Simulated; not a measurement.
**DyMgSb3: what a guessed cell relaxes into**

Aim: relax a trial structure of DyMgSb3 and see where it ends.

Method: DFT PBE, scalar-relativistic, plane waves, PAW; 4f electrons in the core of a trivalent norm-conserving potential.

### 1 Starting point

It takes space group Pmmm (No. 47, orthorhombic). Conventional cell: a = 4.740 Å, b = 5.005 Å, c = 6.152 Å, α = 90.00°, β = 90.00°, γ = 90.00°. Around Dy (site symmetry mmm) lie 4 Sb at 2.91 Å. Mg (site symmetry mmm) is surrounded by 12 Sb at 3.72 to 3.88 Å and 4 Dy at 3.97 Å. Sb (site symmetry mm2) is surrounded by 3 Sb at 2.77 to 3.02 Å and 2 Dy at 2.91 Å. Sb (site symmetry mmm) has 4 Sb at 3.02 Å and 4 Dy at 3.45 Å as nearest neighbours.

As a file:

```
Dy Mg Sb
1.0
     4.74045    0.00000    0.00000
     0.00000    5.00460    0.00000
     0.00000    0.00000    6.15206
Dy Mg Sb
1 1 3
Direct
  0.50000 0.50000 0.50000
  0.50000 0.00000 0.00000
  0.00000 0.50000 0.77457
  0.00000 0.50000 0.22543
  0.00000 0.00000 0.50000
```

The cell is invented: random cell by space group and Wyckoff sites (Pmmm, No. 47). The dimensions are guesses.

### 2 Probe: one point on a coarse mesh

Contents of input.yaml:

```yaml
crystal:
  lattice:
    - [4.74044903, 0.0, 0.0]
    - [0.0, 5.00460268, 0.0]
    - [0.0, 0.0, 6.15206361]
  atoms:
    - { symbol: Dy, position: [0.5, 0.5, 0.5] }
    - { symbol: Mg, position: [0.5, 0.0, 0.0] }
    - { symbol: Sb, position: [0.0, 0.5, 0.77456651] }
    - { symbol: Sb, position: [0.0, 0.5, 0.22543349] }
    - { symbol: Sb, position: [0.0, 0.0, 0.5] }
basis:
  ecutwfc: 630
kpoints:
  mp_grid: { grid: [4, 4, 4] }
hamiltonian:
  xc: pbe
  pseudopotentials:
    kind: paw
    paw: { Dy: "pseudopotentials/pbe/nc/lanthanide_3plus/Dy.nc.paw" }
scf:
  occupations: { method: gaussian, width: 0.1 }
  lower_state_search: "off"
output:
  forces: true
  stress: true
  eigenvalues: true
```

On the command line:

```bash
$ dft run input.yaml --threads 1 --pin off --max-ram 2560MiB --backend cpu --events-out ev --progress --plain --runs-dir out
```

Standard output, cut to the lines that bear on the results:

```text
Warning: RAYON_NUM_THREADS=1 ignored (pool sized by the plan → 1); use --threads N
Dy: read from a norm-conserving record beside PAW files; such a site has no one-centre terms, and under a hybrid no exact exchange with its core (scaled_semilocal), whatever hamiltonian.pseudopotentials.frozen_core_exchange says
[...]
Pseudopotentials: kind: paw
Pseudopotential: Dy, nc, valence charge 11, recommended cutoff 625.861884 eV (normal), <dir>
Pseudopotential: Mg, paw, valence charge 10, recommended cutoff 420 eV (normal), Mg.paw
Pseudopotential: Sb, paw, valence charge 15, recommended cutoff 420 eV (normal), Sb.paw
Functional definition: PBE
[...]
Crystal: 5 atoms, lattice volume = 145.952 Å³
[...]
SCF converged after 9 iterations
Free energy (F): -22558.616048 eV
[...]
E sigma→0 (E₀):  -22558.612187 eV
Entropy (-TS):   -0.007721 eV (-1.544 meV/atom)
Fermi energy:    9.361562 eV
[...]
--- Forces (eV/Å), atoms counted from 1 ---
  atom   1  Dy     0.00000000     0.00000000     0.00000000
  atom   2  Mg    -0.00000000     0.00000000     0.00000000
  atom   3  Sb     0.00000000     0.00000000     0.86177226
  atom   4  Sb     0.00000000     0.00000000    -0.86177226
  atom   5  Sb     0.00000000     0.00000000     0.00000000
[...]
--- Stress (GPa, compression-positive) ---
        5.369342       0.000000       0.000000
        0.000000       1.726387       0.000000
        0.000000       0.000000       9.127157
  P = ⅓ Tr σ = 5.4076 GPa (54.076 kbar)
--- Band table (eV; the first three rows and the last of 27) ---
[...]
```

It took 14 s on 1 thread of Arm Neoverse V2, shared host; peak memory 0.53 GiB.

The probe gives pressure 5.4 GPa, largest force 0.86 eV/Å, gap on this mesh none (metal). A guess like this is first relaxed loosely on the coarse mesh.

### 3 Coarse relaxation

input.yaml: that of step 2 with these lines changed.

```diff
@@ -27 +27,6 @@
   eigenvalues: true
+relax:
+  adjacent_minimum: "off"
+  f_tol: 0.04
+  max_steps: 70
+  cell: { stress_tol: 0.4 }
```

On the command line:

```bash
$ dft run input.yaml --threads 1 --pin off --max-ram 2560MiB --backend cpu --events-out ev --progress --plain --runs-dir out
```

Standard output:

```text
Warning: RAYON_NUM_THREADS=1 ignored (pool sized by the plan → 1); use --threads N
Dy: read from a norm-conserving record beside PAW files; such a site has no one-centre terms, and under a hybrid no exact exchange with its core (scaled_semilocal), whatever hamiltonian.pseudopotentials.frozen_core_exchange says
Engine: dft, aarch64-unknown-linux-gnu
Pseudopotentials: kind: paw
Pseudopotential: Dy, nc, valence charge 11, recommended cutoff 625.861884 eV (normal), <dir>
Pseudopotential: Mg, paw, valence charge 10, recommended cutoff 420 eV (normal), Mg.paw
Pseudopotential: Sb, paw, valence charge 15, recommended cutoff 420 eV (normal), Sb.paw
Functional definition: PBE
  parameter kappa = 0.804
  parameter beta = 0.06672455060314922
  exchange = pbe_x(kappa = kappa, mu = beta*pi^2/3)
  correlation = pbe_c(beta = beta)
Crystal: 5 atoms, lattice volume = 145.952 Å³
Basis set: ecut = 630 eV, 5223 PW (Γ), exchange–correlation on 80×90×108 points (8 copies of the dense FFT grid, shifted against one another)
Bands: 40, of which v1, the nominal top of the filled ones, is band 33 counted from 1 (32 counted from 0)
Symmetry: 8 space group operations
Space group: Pmmm (ITA 47), of the structure as read, at distance tolerance 5.3e-5 Å
k-points: 27 of 64
Non-local potential: Dy, projectors of the file, l = 0: 2, l = 1: 2, l = 2: 2, l = 3: 1
Non-local potential: Mg, projectors of the file, l = 0: 3, l = 1: 2, l = 2: 1
Non-local potential: Sb, projectors of the file, l = 0: 2, l = 1: 2, l = 2: 2, l = 3: 2
PAW form: soft (Blöchl's): semilocal exchange-correlation on the pseudo side does not see the compensation charge
PAW one-centre angular grid: Mg, 110 points (default); XC on 64 Gauss nodes
PAW one-centre angular grid: Sb, 590 points (default); XC on 64 Gauss nodes
Initial density: superposition of atomic densities (chi_scale 0.1, normalization cell, long waves kept (reshape's long-wave potential 0.00 eV rms))
Initial wavefunctions: pseudopotential atomic-orbital guess
Functional: x = pbe(κ = 0.804, μ = 0.2195149727645171), c = pbe(β = 0.06672455060314922)
SCF iter   1: F=—  HF=-22560.220692 eV  |F-HF|=—  |Δ(HF+E_count)|=         —  Δρ=4.02e-2  dr2=7.78e0  ethr=3.10e-3  ⟨swp⟩=7.6  Hψ=5091  notcnv=0
preconditioner: auto → Kerker (q_TF=auto, 2.390 Å⁻¹)  [metal: Δε(μ)=0.074 eV  Ē_g=6.383 eV  σ=0.100 eV  W_gap=0.37  n_scr=28 (ndim 8)  ℏωp=13.7 eV  f_vac=0.000  D(μ)=3.08/eV (n_scr^D=18)]
SCF iter   2: F=—  HF=-22558.954447 eV  |F-HF|=—  |Δ(HF+E_count)|=    1.27e0  Δρ=1.86e-2  dr2=1.45e0  ethr=3.10e-3  ⟨swp⟩=4.4  Hψ=2245  notcnv=0  defer=37
SCF iter   3: F=—  HF=-22558.646202 eV  |F-HF|=—  |Δ(HF+E_count)|=   3.08e-1  Δρ=5.46e-3  dr2=1.33e-1  ethr=2.19e-3  ⟨swp⟩=3.4  Hψ=1617  notcnv=0  defer=37
SCF iter   4: F=—  HF=-22558.617545 eV  |F-HF|=—  |Δ(HF+E_count)|=   2.87e-2  Δρ=1.32e-3  dr2=6.62e-3  ethr=2.01e-4  ⟨swp⟩=3.4  Hψ=2082  notcnv=0  defer=47
SCF iter   5: F=—  HF=-22558.616213 eV  |F-HF|=—  |Δ(HF+E_count)|=   1.33e-3  Δρ=4.21e-4  dr2=1.01e-3  ethr=1.00e-5  ⟨swp⟩=3.0  Hψ=1594  notcnv=0  defer=47
SCF iter   6: F=—  HF=-22558.616028 eV  |F-HF|=—  |Δ(HF+E_count)|=   1.85e-4  Δρ=1.88e-4  dr2=1.12e-4  ethr=1.53e-6  ⟨swp⟩=3.3  Hψ=1932  notcnv=0  defer=47
SCF iter   7: F=—  HF=-22558.616026 eV  |F-HF|=—  |Δ(HF+E_count)|=   2.12e-6  Δρ=6.67e-5  dr2=1.31e-5  ethr=1.70e-7  ⟨swp⟩=2.6  Hψ=1868  notcnv=0  defer=47
SCF iter   8: F=—  HF=-22558.616048 eV  |F-HF|=—  |Δ(HF+E_count)|=   2.20e-5  Δρ=2.09e-5  dr2=1.88e-6  ethr=1.99e-8  ⟨swp⟩=3.5  Hψ=1924  notcnv=0  defer=47
SCF iter   9: F=-22558.616048 eV  HF=-22558.616048 eV  |F-HF|=3.38e-8  |Δ(HF+E_count)|=   9.53e-8  Δρ=5.74e-6  dr2=8.42e-8  ethr=1.52e-10  ⟨swp⟩=14.6  Hψ=6611  notcnv=0
SCF 1 converged in 9 iterations: F = -22558.616048 eV  dr2 = 8.42e-8
relax step   1: F+E_penalty+E_count = -22558.61604763 eV  Δ(F+E_penalty+E_count) = +0.000e0 eV  max|allowed force component| = 8.618e-1 eV/Å  Δτ_max = 0.0000 Å  P = +5.408 GPa  Ω = 145.952 Å³  (9 SCF iters, dr2 threshold 1.00e-7 eV, accepted)
Crystal: 5 atoms, lattice volume = 156.805 Å³
Basis set: ecut = 630 eV, 5645 PW (Γ), exchange–correlation on 80×90×108 points (8 copies of the dense FFT grid, shifted against one another)
Initial density: handed on by an earlier stage of this run
Initial wavefunctions: those handed on with the density
iter 1 solved again at ethr=3.32e-4 eV; its pass at ethr=3.10e-3 eV (dr2=2.19e-1 eV) is discarded
SCF iter   1: F=—  HF=-22558.973325 eV  |F-HF|=—  |Δ(HF+E_count)|=         —  Δρ=6.21e-3  dr2=2.19e-1  ethr=3.32e-4  ⟨swp⟩=1.9  Hψ=6829  notcnv=0
preconditioner: auto → Kerker (q_TF=auto, 2.362 Å⁻¹)  [metal: Δε(μ)=0.031 eV  Ē_g=6.568 eV  σ=0.100 eV  W_gap=0.17  n_scr=36 (ndim 8)  ℏωp=13.3 eV  f_vac=0.000  D(μ)=2.80/eV (n_scr^D=14)]
SCF iter   2: F=—  HF=-22558.939579 eV  |F-HF|=—  |Δ(HF+E_count)|=   3.37e-2  Δρ=3.68e-3  dr2=8.31e-2  ethr=3.31e-4  ⟨swp⟩=2.3  Hψ=1241  notcnv=0
SCF iter   3: F=—  HF=-22558.921453 eV  |F-HF|=—  |Δ(HF+E_count)|=   1.81e-2  Δρ=5.62e-4  dr2=8.21e-4  ethr=1.26e-4  ⟨swp⟩=3.4  Hψ=1773  notcnv=0
SCF iter   4: F=—  HF=-22558.921354 eV  |F-HF|=—  |Δ(HF+E_count)|=   9.90e-5  Δρ=2.29e-4  dr2=2.67e-4  ethr=1.24e-6  ⟨swp⟩=3.0  Hψ=1983  notcnv=0  defer=1
SCF iter   5: F=—  HF=-22558.921312 eV  |F-HF|=—  |Δ(HF+E_count)|=   4.20e-5  Δρ=7.77e-5  dr2=2.04e-5  ethr=4.05e-7  ⟨swp⟩=2.4  Hψ=1648  notcnv=0  defer=1
SCF iter   6: F=—  HF=-22558.921313 eV  |F-HF|=—  |Δ(HF+E_count)|=   1.10e-6  Δρ=3.19e-5  dr2=4.17e-6  ethr=3.10e-8  ⟨swp⟩=2.9  Hψ=1742  notcnv=0  defer=2
SCF iter   7: F=-22558.921313 eV  HF=-22558.921313 eV  |F-HF|=9.74e-8  |Δ(HF+E_count)|=   1.28e-7  Δρ=9.37e-6  dr2=2.86e-7  ethr=7.58e-10  ⟨swp⟩=8.4  Hψ=5894  notcnv=0
SCF 2 converged in 7 iterations: F = -22558.921313 eV  dr2 = 2.86e-7
relax step   2: F+E_penalty+E_count = -22558.92131307 eV  Δ(F+E_penalty+E_count) = -3.053e-1 eV  max|allowed force component| = 6.358e-1 eV/Å  Δτ_max = 0.0856 Å  P = +0.252 GPa  Ω = 156.805 Å³  energy of the carried Pulay correction = -1.560e-3 eV  (7 SCF iters, dr2 threshold 5.00e-7 eV, accepted)
Crystal: 5 atoms, lattice volume = 157.307 Å³
Basis set: ecut = 630 eV, 5633 PW (Γ), exchange–correlation on 80×90×108 points (8 copies of the dense FFT grid, shifted against one another)
iter 1 solved again at ethr=1.88e-5 eV; its pass at ethr=3.10e-3 eV (dr2=1.24e-2 eV) is discarded
SCF iter   1: F=—  HF=-22559.053971 eV  |F-HF|=—  |Δ(HF+E_count)|=         —  Δρ=2.04e-3  dr2=1.27e-2  ethr=1.88e-5  ⟨swp⟩=3.0  Hψ=6557  notcnv=0
preconditioner: auto → Kerker (q_TF=auto, 2.361 Å⁻¹)  [metal: Δε(μ)=0.070 eV  Ē_g=6.465 eV  σ=0.100 eV  W_gap=0.37  n_scr=36 (ndim 8)  ℏωp=13.2 eV  f_vac=0.000  D(μ)=3.33/eV (n_scr^D=20)]
SCF iter   2: F=—  HF=-22559.052560 eV  |F-HF|=—  |Δ(HF+E_count)|=   1.41e-3  Δρ=1.33e-3  dr2=5.71e-3  ethr=1.88e-5  ⟨swp⟩=1.3  Hψ=1092  notcnv=0
SCF iter   3: F=—  HF=-22559.051549 eV  |F-HF|=—  |Δ(HF+E_count)|=   1.01e-3  Δρ=2.29e-4  dr2=1.44e-4  ethr=8.65e-6  ⟨swp⟩=2.3  Hψ=1390  notcnv=0
SCF iter   4: F=—  HF=-22559.051512 eV  |F-HF|=—  |Δ(HF+E_count)|=   3.71e-5  Δρ=8.30e-5  dr2=2.29e-5  ethr=2.18e-7  ⟨swp⟩=3.1  Hψ=1830  notcnv=0
SCF iter   5: F=—  HF=-22559.051510 eV  |F-HF|=—  |Δ(HF+E_count)|=   1.69e-6  Δρ=2.70e-5  dr2=2.71e-6  ethr=3.46e-8  ⟨swp⟩=2.2  Hψ=1996  notcnv=0
SCF iter   6: F=-22559.051510 eV  HF=-22559.051510 eV  |F-HF|=1.65e-7  |Δ(HF+E_count)|=   7.52e-8  Δρ=1.06e-5  dr2=4.95e-7  ethr=7.58e-10  ⟨swp⟩=10.6  Hψ=5284  notcnv=0
SCF 3 converged in 6 iterations: F = -22559.051510 eV  dr2 = 4.95e-7
relax step   3: F+E_penalty+E_count = -22559.05151011 eV  Δ(F+E_penalty+E_count) = -1.302e-1 eV  max|allowed force component| = 7.600e-2 eV/Å  Δτ_max = 0.0080 Å  P = -0.450 GPa  Ω = 157.307 Å³  energy of the carried Pulay correction = -1.629e-3 eV  (6 SCF iters, dr2 threshold 5.00e-7 eV, accepted)
[... from here on, the SCF cycles and remarks between the steps are left out ...]
relax step   4: F+E_penalty+E_count = -22559.34296185 eV  Δ(F+E_penalty+E_count) = -2.915e-1 eV  max|allowed force component| = 3.290e-1 eV/Å  Δτ_max = 0.0283 Å  P = -0.616 GPa  Ω = 155.175 Å³  energy of the carried Pulay correction = -1.333e-3 eV  (7 SCF iters, dr2 threshold 5.00e-7 eV, accepted)
relax step   5: F+E_penalty+E_count = -22559.66324543 eV  Δ(F+E_penalty+E_count) = -3.203e-1 eV  max|allowed force component| = 2.153e-1 eV/Å  Δτ_max = 0.0401 Å  P = -0.915 GPa  Ω = 152.128 Å³  energy of the carried Pulay correction = -9.015e-4 eV  (7 SCF iters, dr2 threshold 5.00e-7 eV, accepted)
relax step   6: F+E_penalty+E_count = -22559.88482486 eV  Δ(F+E_penalty+E_count) = -2.216e-1 eV  max|allowed force component| = 1.429e-1 eV/Å  Δτ_max = 0.0452 Å  P = -0.012 GPa  Ω = 145.796 Å³  energy of the carried Pulay correction = +2.326e-5 eV  (7 SCF iters, dr2 threshold 5.00e-7 eV, accepted)
relax step   7: F+E_penalty+E_count = -22559.91359261 eV  Δ(F+E_penalty+E_count) = -2.877e-2 eV  max|allowed force component| = 4.566e-2 eV/Å  Δτ_max = 0.0404 Å  P = +0.916 GPa  Ω = 141.718 Å³  energy of the carried Pulay correction = +6.404e-4 eV  (7 SCF iters, dr2 threshold 5.00e-7 eV, accepted)
relax step   8: F+E_penalty+E_count = -22559.92343004 eV  Δ(F+E_penalty+E_count) = -9.837e-3 eV  max|allowed force component| = 9.704e-3 eV/Å  Δτ_max = 0.0124 Å  P = -0.432 GPa  Ω = 145.555 Å³  energy of the carried Pulay correction = +5.923e-5 eV  (6 SCF iters, dr2 threshold 5.00e-7 eV, accepted)
relax step   9: F+E_penalty+E_count = -22559.92586567 eV  Δ(F+E_penalty+E_count) = -2.436e-3 eV  max|allowed force component| = 1.719e-2 eV/Å  Δτ_max = 0.0029 Å  P = -0.046 GPa  Ω = 144.479 Å³  energy of the carried Pulay correction = +2.206e-4 eV  (5 SCF iters, dr2 threshold 5.00e-7 eV, accepted)
relax step  10: F+E_penalty+E_count = -22559.98162986 eV  Δ(F+E_penalty+E_count) = -5.576e-2 eV  max|allowed force component| = 1.787e-2 eV/Å  Δτ_max = 0.0000 Å  P = +0.286 GPa  Ω = 144.479 Å³  stress off target by 8.18e-1 GPa  SCF on the basis re-selected at this cell (its energy is not comparable with the rows above)  (6 SCF iters)
relax step  11: F+E_penalty+E_count = -22559.98536291 eV  Δ(F+E_penalty+E_count) = -3.733e-3 eV  max|allowed force component| = 1.300e-2 eV/Å  Δτ_max = 0.0000 Å  P = +0.055 GPa  Ω = 145.106 Å³  energy of the carried Pulay correction = -8.627e-5 eV  (5 SCF iters, dr2 threshold 5.00e-7 eV, accepted)
Basis set: ecut = 630 eV, 5207 PW (Γ), exchange–correlation on 72×80×144 points (8 copies of the dense FFT grid, shifted against one another)
iter 1 solved again at ethr=1.21e-7 eV; its pass at ethr=3.10e-3 eV (dr2=7.99e-5 eV) is discarded
SCF iter   1: F=—  HF=-22559.985432 eV  |F-HF|=—  |Δ(HF+E_count)|=         —  Δρ=1.81e-5  dr2=3.62e-7  ethr=1.21e-7  ⟨swp⟩=5.9  Hψ=8594  notcnv=0
preconditioner: auto → Kerker (q_TF=auto, 2.393 Å⁻¹)  [metal: Δε(μ)=0.023 eV  Ē_g=6.664 eV  σ=0.100 eV  W_gap=0.13  n_scr=36 (ndim 8)  ℏωp=13.8 eV  f_vac=0.000  D(μ)=2.87/eV (n_scr^D=16)]
SCF iter   2: F=—  HF=-22559.985474 eV  |F-HF|=—  |Δ(HF+E_count)|=   4.17e-5  Δρ=1.02e-5  dr2=1.82e-7  ethr=5.48e-10  ⟨swp⟩=3.3  Hψ=2399  notcnv=0
SCF iter   3: F=—  HF=-22559.985474 eV  |F-HF|=—  |Δ(HF+E_count)|=   3.81e-8  Δρ=2.38e-6  dr2=2.05e-8  ethr=2.76e-10  ⟨swp⟩=2.2  Hψ=1326  notcnv=0
SCF iter   4: F=-22559.985474 eV  HF=-22559.985474 eV  |F-HF|=8.00e-11  |Δ(HF+E_count)|=  2.73e-10  Δρ=1.06e-6  dr2=1.40e-9  ethr=4.85e-12  ⟨swp⟩=7.6  Hψ=6012  notcnv=0
SCF 12 converged in 4 iterations: F = -22559.985474 eV  dr2 = 1.40e-9
relax step  12: F+E_penalty+E_count = -22559.98547365 eV  Δ(F+E_penalty+E_count) = -1.107e-4 eV  max|allowed force component| = 1.307e-2 eV/Å  Δτ_max = 0.0000 Å  P = +0.056 GPa  Ω = 145.106 Å³  stress off target by 1.38e-1 GPa  SCF on the basis re-selected at this cell (its energy is not comparable with the rows above)  (4 SCF iters)
basis re-selected at this cell: Δ(F+E_penalty+E_count) = -1.107e-4 eV, ΔP = +0.001 GPa vs the last step (what re-selecting the basis moved, of the pressure what is left beyond the Pulay correction that the steps carried, after the strain that the cell walked since its last selection, with what the two solves' SCF thresholds leave and, on support functions, any second-order correction that the steps lacked; it is no measure of the basis error at this ecutwfc). The dense FFT grid was sized anew with the basis: this SCF ran on 36×40×72 points, the steps before it on 36×40×64, so part of this shift can come from that change (see relax.cell in the input reference). This SCF's stress stands 1.38e-1 GPa from its target on what of the cell is left free (relax.cell.stress_tol is 4.00e-1 GPa) and its largest allowed force component is 1.31e-2 eV/Å (relax.f_tol is 4.00e-2 eV/Å): within both
SCF converged after 4 iterations
Free energy (F): -22559.985474 eV
Harris-Foulkes:  -22559.985474 eV  (|F-HF|=8.00e-11)
Internal energy: -22559.971118 eV  (E = F + TS)
E sigma→0 (E₀):  -22559.978296 eV
Entropy (-TS):   -0.014355 eV (-2.871 meV/atom)
Fermi energy:    9.385623 eV
--- Per-component energies (eV) ---
  E_band       = -993.141727
  E_kinetic    = 984.823813
  E_local      = -7146.850814  (includes V_loc(G=0)·N_el)
  E_nonlocal   = 1206.860088
  E_hartree    = 3002.501084
  E_xc         = -742.107734
  E_vxc        = -527.236885  (∫ρ·V_xc dr)
  E_paw        = -14020.684653  (= ΣΔE_a)
  E_vpaw       = -1515.739586  (= ΣTr[D̂ρ^β])
  E_aug_tail   = -0.000002  (compensation charges beyond the density's cutoff)
  E_ewald      = -5844.512901
  E_smearing   = -0.014355  (= −TS)
  E_closure    = -0.000000  (closes the sum)
  Σ components = -22559.985474   (vs F -22559.985474, Δ=0.00e0)
--- Forces (eV/Å), atoms counted from 1 ---
  atom   1  Dy    -0.00000000    -0.00000000     0.00000000
  atom   2  Mg     0.00000000    -0.00000000     0.00000000
  atom   3  Sb    -0.00000000     0.00000000     0.01307266
  atom   4  Sb     0.00000000    -0.00000000    -0.01307266
  atom   5  Sb     0.00000000     0.00000000     0.00000000
  max |Σ_I F_I| component: 1.73e-18 eV/Å
--- Stress (GPa, compression-positive) ---
        0.137626       0.000000      -0.000000
        0.000000      -0.081511       0.000000
       -0.000000       0.000000       0.112537
  P = ⅓ Tr σ = 0.0562 GPa (0.562 kbar)
--- Band table (eV; the first three rows and the last of 27) ---
  k-point 0: bands = ["-67.8203", "-38.4872", "-34.5843", "-34.5729", "-34.5684", "-19.5926", "-19.5669", "-19.5544", "-19.5336", "-19.4925", "-19.4775", "-19.4770", "-19.4603", "-19.4477", "-19.4370", "-19.4272", "-19.4230", "-19.4202", "-19.4061", "-19.3834", "-14.3225", "-14.3078", "-14.2640", "-1.9438", "0.1977", "0.4887", "6.0667", "6.9854", "7.9722", "8.1018", "8.6676", "8.8086", "8.9177", "9.5787", "9.8275", "9.8310", "10.9865", "11.1841", "12.0222", "12.5988"]
  k-point 1: bands = ["-67.8203", "-38.4872", "-34.5843", "-34.5729", "-34.5684", "-19.5896", "-19.5764", "-19.5580", "-19.5167", "-19.4944", "-19.4761", "-19.4727", "-19.4678", "-19.4501", "-19.4363", "-19.4264", "-19.4253", "-19.4186", "-19.4110", "-19.3800", "-14.3225", "-14.3078", "-14.2640", "-1.8048", "-0.5684", "1.3103", "5.6388", "7.1215", "7.9032", "7.9684", "8.2121", "8.5985", "9.2302", "9.6860", "10.2617", "10.3417", "11.1847", "11.4398", "12.4221", "12.4426"]
  k-point 2: bands = ["-67.8203", "-38.4872", "-34.5843", "-34.5729", "-34.5684", "-19.5859", "-19.5825", "-19.5624", "-19.4958", "-19.4944", "-19.4839", "-19.4747", "-19.4678", "-19.4536", "-19.4356", "-19.4270", "-19.4250", "-19.4176", "-19.4158", "-19.3774", "-14.3226", "-14.3078", "-14.2639", "-1.5343", "-1.1008", "1.8121", "5.1923", "7.4317", "7.6629", "7.8382", "8.0535", "8.5587", "8.7844", "10.6448", "10.9166", "11.0181", "11.1852", "11.1975", "11.7904", "11.9134"]
  k-point 26: bands = ["-67.8202", "-38.4842", "-34.5843", "-34.5731", "-34.5688", "-19.5893", "-19.5604", "-19.5342", "-19.5339", "-19.4967", "-19.4951", "-19.4765", "-19.4756", "-19.4571", "-19.4269", "-19.4252", "-19.4250", "-19.4123", "-19.3995", "-19.3744", "-14.3541", "-14.3467", "-14.3011", "-0.2080", "-0.0323", "1.1958", "5.2577", "5.8757", "6.0603", "6.6265", "6.7841", "7.1515", "7.9313", "8.6033", "9.3075", "10.7570", "11.8406", "11.9107", "12.9253", "13.1153"]
--- Relaxed structure (10 steps of the walk, 10 accepted, 2 SCFs on fresh bases) ---
  F+E_penalty+E_count = -22559.98547365 eV   max|allowed force component| = 1.307e-2 eV/Å   (the final SCF, on the basis selected at the relaxed cell)
  cell:  # Å, volume = 145.1057 Å³
    - [4.195010619535889, 0.0, 0.0]
    - [0.0, 4.400269996081961, 0.0]
    - [0.0, 0.0, 7.8608981773423485]
  atoms:
    - { symbol: Dy, position: [0.5, 0.5000000000000001, 0.49999999999999994] }
    - { symbol: Mg, position: [0.5, 3.367277702330671e-36, 0.0] }
    - { symbol: Sb, position: [1.43466158439371e-35, 0.5000000000000001, 0.8106876720764836] }
    - { symbol: Sb, position: [7.52879928801301e-35, 0.5000000000000001, 0.1893123279235162] }
    - { symbol: Sb, position: [-2.69157748576519e-35, 3.367277702330671e-36, 0.49999999999999994] }
```

It took 2.7 min on 1 thread of Arm Neoverse V2, shared host; peak memory 0.56 GiB.

Relaxation path:

| step | energy from step 1 (eV/cell) | largest force component (eV/Å) | pressure (GPa) | volume (Å³) |
| --- | --- | --- | --- | --- |
| 1 | 0.0000 | 0.8618 | 5.41 | 145.95 |
| 2 | -0.3053 | 0.6358 | 0.25 | 156.81 |
| 3 | -0.4355 | 0.0760 | -0.45 | 157.31 |
| 4 | -0.7269 | 0.3290 | -0.62 | 155.17 |
| 5 | -1.0472 | 0.2153 | -0.92 | 152.13 |
| 6 | -1.2688 | 0.1429 | -0.01 | 145.80 |
| 7 | -1.2975 | 0.0457 | 0.92 | 141.72 |
| 8 | -1.3074 | 0.0097 | -0.43 | 145.56 |
| 9 | -1.3098 | 0.0172 | -0.05 | 144.48 |
| 10 | -1.3656 | 0.0179 | 0.29 | 144.48 |
| 11 | -1.3693 | 0.0130 | 0.06 | 145.11 |
| 12 | -1.3694 | 0.0131 | 0.06 | 145.11 |

Step 1 is the start. Steps 10, 12 each repeat the geometry before them on a plane-wave basis chosen anew, so the energy can jump there without any move.

|  | before | after | change |
| --- | --- | --- | --- |
| a (Å) | 4.740 | 4.195 | -11.5 % |
| b (Å) | 5.005 | 4.400 | -12.1 % |
| c (Å) | 6.152 | 7.861 | +27.8 % |
| volume (Å³/atom) | 29.19 | 29.02 | -0.6 % |
| shortest distance (Å) | 2.774 | 2.976 | +7.3 % |
| space group (0.01 Å) | Pmmm | Pmmm | same |

The run keeps the 8 symmetry operations of the start, so it could not have lowered the symmetry.

(Part 1 of 3 ends here.)
